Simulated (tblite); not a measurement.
# C5H17N4: the cost of one run

Computed with tblite 0.8.0 and PySCF 2.14.0; each step states its level. No surroundings beyond the atoms listed, unless a continuum is named. Atoms count from 0, parts from 1.

### Step 1. Starting point

26 atoms, charge 1, multiplicity 1; geometry: rigid parts in contact. Parts: 1 = atoms 0–13, `C#CC1C[NH2+]C1`, charge 1; 2 = atoms 14–17, `N`, charge 0; 3 = atoms 18–21, `N`, charge 0; 4 = atoms 22–25, `N`, charge 0.

### Step 2. Bringing the parts together with GFN2-xTB

What the job is given:

```
{"job": {"kind": "dock", "xc": "GFN2-xTB", "basis": "xTB"}, "charge": 1, "multiplicity": 1, "parts": [{"atoms": "0-13", "charge": 1, "multiplicity": 1}, {"atoms": "14-17", "charge": 0, "multiplicity": 1}, {"atoms": "18-21", "charge": 0, "multiplicity": 1}, {"atoms": "22-25", "charge": 0, "multiplicity": 1}]}
C      2.856097    -0.256442     0.108933
C      1.715456    -0.267477    -0.249499
C      0.328132    -0.282433    -0.649061
C     -0.671331    -0.765280     0.421840
N     -1.453797     0.485212     0.260404
C     -0.409342     1.073325    -0.611909
H      3.864775    -0.256971     0.403048
H      0.227595    -0.803166    -1.601294
H     -1.224638    -1.676542     0.208763
H     -0.225047    -0.870279     1.406746
H     -2.372971     0.304766    -0.260490
H     -1.701587     1.059089     1.136621
H      0.160188     1.861703    -0.118591
H     -0.788736     1.447829    -1.561477
N     -3.704281    -0.141776    -1.055149
H     -4.349079     0.635254    -1.156286
H     -3.505104    -0.502601    -1.983052
H     -4.180329    -0.876294    -0.540529
N     -2.255604     2.068639     2.227853
H     -3.256819     1.946440     2.337531
H     -1.835294     1.979990     3.146700
H     -2.093942     3.016790     1.905039
N     -0.560463    -3.698480     1.415581
H     -1.125724    -4.530513     1.271228
H      0.348148    -3.903672     1.008534
H     -0.408835    -3.626277     2.417000
```

With the program's defaults for keys left out, this is: GFN2-xTB search for minima from random contacts, gas phase.

Launch:

```bash
$ OMP_NUM_THREADS=1 python cluster_run.py task.json out
```

The driver reads the jobs from task.json and runs them one after another.

Q: Estimate the wall time of this first job on 1 thread of Arm Neoverse V2, shared host.

About 9.1 s.
